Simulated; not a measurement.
# YMn4Al8: the cost of one run

Method: DFT r²SCAN, scalar-relativistic, plane waves, PAW (the target; the first runs use scalar-relativistic PBE).

### 1 The system as given

It takes space group I4/mmm (No. 139, tetragonal). Conventional cell: a = 8.822 Å, b = 8.822 Å, c = 5.208 Å, α = 90.00°, β = 90.00°, γ = 90.00°. Y (site symmetry 4/mmm) is surrounded by 12 Al at 3.02 to 3.28 Å and 8 Mn at 3.38 Å. Mn (site symmetry 2/m) is surrounded by 8 Al at 2.57 to 2.69 Å and 2 Mn at 2.60 Å. Al (site symmetry m2m) is surrounded by 4 Mn at 2.69 Å and 5 Al at 2.79 to 2.80 Å and 1 Y at 3.02 Å. Around Al (site symmetry m2m) lie 4 Mn at 2.57 Å and 6 Al at 2.79 to 2.82 Å.

As a file:

```
Y Mn Al
1.0
    -4.41076    4.41076    2.60389
     4.41076   -4.41076    2.60389
     4.41076    4.41076   -2.60389
Y Mn Al
1 4 8
Cartesian
  0.0000 0.0000 0.0000
  2.2054 2.2054 1.3019
  -2.2054 2.2054 1.3019
  2.2054 -2.2054 1.3019
  2.2054 2.2054 -1.3019
  3.0166 0.0000 0.0000
  0.0000 3.0166 0.0000
  0.0000 5.8050 0.0000
  5.8050 0.0000 0.0000
  2.4165 4.4108 0.0000
  4.4108 2.4165 0.0000
  0.0000 1.9943 2.6039
  1.9943 0.0000 2.6039
```

Starting moments: Mn 3.50 μB.

### 2 Full relaxation (PBE, 4×4×4 mesh)

Input file input.yaml:

```yaml
crystal:
  lattice:
    - [-4.4107610904, 4.4107610904, 2.603891278]
    - [4.4107610904, -4.4107610904, 2.603891278]
    - [4.4107610904, 4.4107610904, -2.603891278]
  atoms:
    - { symbol: "Y", position: [0.0, 0.0, 0.0] }
    - { symbol: Mn, position: [0.5, 0.5, 0.5], spin: 3.5 }
    - { symbol: Mn, position: [0.5, 0.0, 0.0], spin: 3.5 }
    - { symbol: Mn, position: [0.0, 0.5, 0.0], spin: 3.5 }
    - { symbol: Mn, position: [0.0, 0.0, 0.5], spin: 3.5 }
    - { symbol: Al, position: [0.0, 0.34195573, 0.34195573] }
    - { symbol: Al, position: [0.34195573, 0.0, 0.34195573] }
    - { symbol: Al, position: [0.65804427, 0.0, 0.65804427] }
    - { symbol: Al, position: [0.0, 0.65804427, 0.65804427] }
    - { symbol: Al, position: [0.5, 0.27392892, 0.77392892] }
    - { symbol: Al, position: [0.27392892, 0.5, 0.77392892] }
    - { symbol: Al, position: [0.72607108, 0.5, 0.22607108] }
    - { symbol: Al, position: [0.5, 0.72607108, 0.22607108] }
basis:
  ecutwfc: 420
  ecutrho_ratio: 4
kpoints:
  mp_grid: { grid: [4, 4, 4] }
hamiltonian:
  xc: pbe
scf:
  occupations: { method: gaussian, width: 0.05 }
output:
  forces: true
  stress: true
  eigenvalues: true
  populations: true
magnetization:
  spin_polarized: true
relax:
  f_tol: 0.03
  max_steps: 60
  cell: { stress_tol: 0.3 }
```

On the command line:

```bash
> dft run input.yaml --threads 8 --pin off --max-ram 22528MiB --backend cpu --events-out ev --progress --plain --runs-dir out
```

What time and memory should one allow on 8 threads of Intel Xeon 6975P-C (Granite Rapids), shared host?

About 13 s, with a peak of 1.3 GiB.
